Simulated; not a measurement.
# NdAs: from a guess to a relaxed structure

Where does this trial cell of NdAs go when cell and atoms are let free?

Computed with an electronic-structure code (DFT PBE, scalar-relativistic, plane waves, PAW; 4f electrons in the core of a trivalent norm-conserving potential, unless a step's input says otherwise).

## (1) The system as given

It takes space group P6/mmm (No. 191, hexagonal). Conventional cell: a = 3.717 Å, b = 3.717 Å, c = 6.789 Å, α = 90.00°, β = 90.00°, γ = 120.00°. Nd (site symmetry 6/mmm) is surrounded by 2 As at 3.39 Å and 6 Nd at 3.72 Å. As (site symmetry 6/mmm) has 2 Nd at 3.39 Å in its first shell of neighbours.

As a file:

```cif
data_structure
_symmetry_space_group_name_H-M 'P 1'
_symmetry_Int_Tables_number 1
_cell_length_a 3.7171
_cell_length_b 3.7171
_cell_length_c 6.7891
_cell_angle_alpha 90.000
_cell_angle_beta 90.000
_cell_angle_gamma 120.000
_cell_volume 81.24
loop_
_atom_site_label
_atom_site_type_symbol
_atom_site_fract_x
_atom_site_fract_y
_atom_site_fract_z
_atom_site_occupancy
Nd1 Nd 0.00000 0.00000 0.50000 1
As1 As 0.00000 0.00000 0.00000 1
```

Recipe of the guess: random cell by space group and Wyckoff sites (P6/mmm, No. 191). Its size is a rough estimate.

## (2) A first look at the guess

input.yaml reads:

```yaml
crystal:
  lattice:
    - [3.7171245, 0.0, 0.0]
    - [-1.85856225, 3.21912424, 0.0]
    - [0.0, 0.0, 6.78911819]
  atoms:
    - { symbol: Nd, position: [0.0, 0.0, 0.5] }
    - { symbol: As, position: [0.0, 0.0, 0.0] }
basis:
  ecutwfc: 660
kpoints:
  mp_grid: { grid: [6, 6, 4] }
hamiltonian:
  xc: pbe
  pseudopotentials:
    kind: paw
    paw: { Nd: "pseudopotentials/pbe/nc/lanthanide_3plus/Nd.nc.paw" }
scf:
  occupations: { method: gaussian, width: 0.1 }
  lower_state_search: "off"
output:
  forces: true
  stress: true
  eigenvalues: true
```

Run with:

```
$ dft run input.yaml --threads 1 --pin off --max-ram 2560MiB --backend cpu --events-out ev --progress --plain --runs-dir out
```

Standard output (excerpt; [...] marks lines left out):

```text
Warning: RAYON_NUM_THREADS=1 ignored (pool sized by the plan → 1); use --threads N
Nd: read from a norm-conserving record beside PAW files; such a site has no one-centre terms, and under a hybrid no exact exchange with its core (scaled_semilocal), whatever hamiltonian.pseudopotentials.frozen_core_exchange says
[...]
Pseudopotentials: kind: paw
Pseudopotential: Nd, nc, valence charge 11, recommended cutoff 653.07327 eV (normal), <dir>
Pseudopotential: As, paw, valence charge 15, recommended cutoff 420 eV (normal), As.paw
Functional definition: PBE
[...]
Crystal: 2 atoms, lattice volume = 81.238 Å³
Basis set: ecut = 660 eV, 3179 PW (Γ), exchange–correlation on 64×64×120 points (8 copies of the dense FFT grid, shifted against one another)
[...]
SCF converged after 10 iterations
Free energy (F): -5894.989557 eV
[...]
E sigma→0 (E₀):  -5894.984314 eV
Entropy (-TS):   -0.010485 eV (-5.243 meV/atom)
Fermi energy:    6.202833 eV
[...]
--- Forces (eV/Å), atoms counted from 1 ---
  atom   1  Nd     0.00000000     0.00000000     0.00000000
  atom   2  As     0.00000000     0.00000000     0.00000000
[...]
--- Stress (GPa, compression-positive) ---
       -4.303186      -0.000000       0.000000
        0.000000      -4.303186      -0.000000
        0.000000      -0.000000     -13.156361
  P = ⅓ Tr σ = -7.2542 GPa (-72.542 kbar)
--- Band table (eV; the first three rows and the last of 21) ---
  k-point 0: bands = ["-32.4282", "-29.4868", "-29.4868", "-29.3172", "-29.3172", "-29.2641", "-13.4823", "-13.1214", "-13.1214", "-4.2150", "3.7200", "4.2206", "7.6676", "7.6676", "7.7923", "8.1880", "8.1880"]
[...]
```

It took 4 s on 1 thread of Arm Neoverse V1, shared host; peak memory 0.34 GiB.

Read-out: pressure -7.3 GPa, largest force 0.00 eV/Å, gap on this mesh none (metal). A cheap, loose relaxation comes first.

(Continued in part 2 of 3.)
